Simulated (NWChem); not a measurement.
```json
[
 {"": "A", "SMILES": "N[SiH]", "formula": "SiNH3, singlet", "geometry optimised at": "PBE0/def2-SVP"},
 {"": "B", "SMILES": "Cc1cccc(C)n1", "formula": "C7H9N", "geometry optimised at": "PBE0/def2-SVP"},
 {"": "C", "SMILES": "FC(F)(F)Cl", "formula": "CClF3", "geometry optimised at": "PBE0/def2-SVP"},
 {"": "D", "SMILES": "n1cncnc1", "formula": "C3H3N3", "geometry optimised at": "B3LYP/6-31G* (spherical d)"}
]
```

Rank by solvation free energy in water, lowest first, as NWChem gives it at M05-2X/def2-SVP with SMD on gas-phase geometries.

D (-9.0 kcal/mol), B (-3.3 kcal/mol), A (-2.3 kcal/mol), C (2.7 kcal/mol)
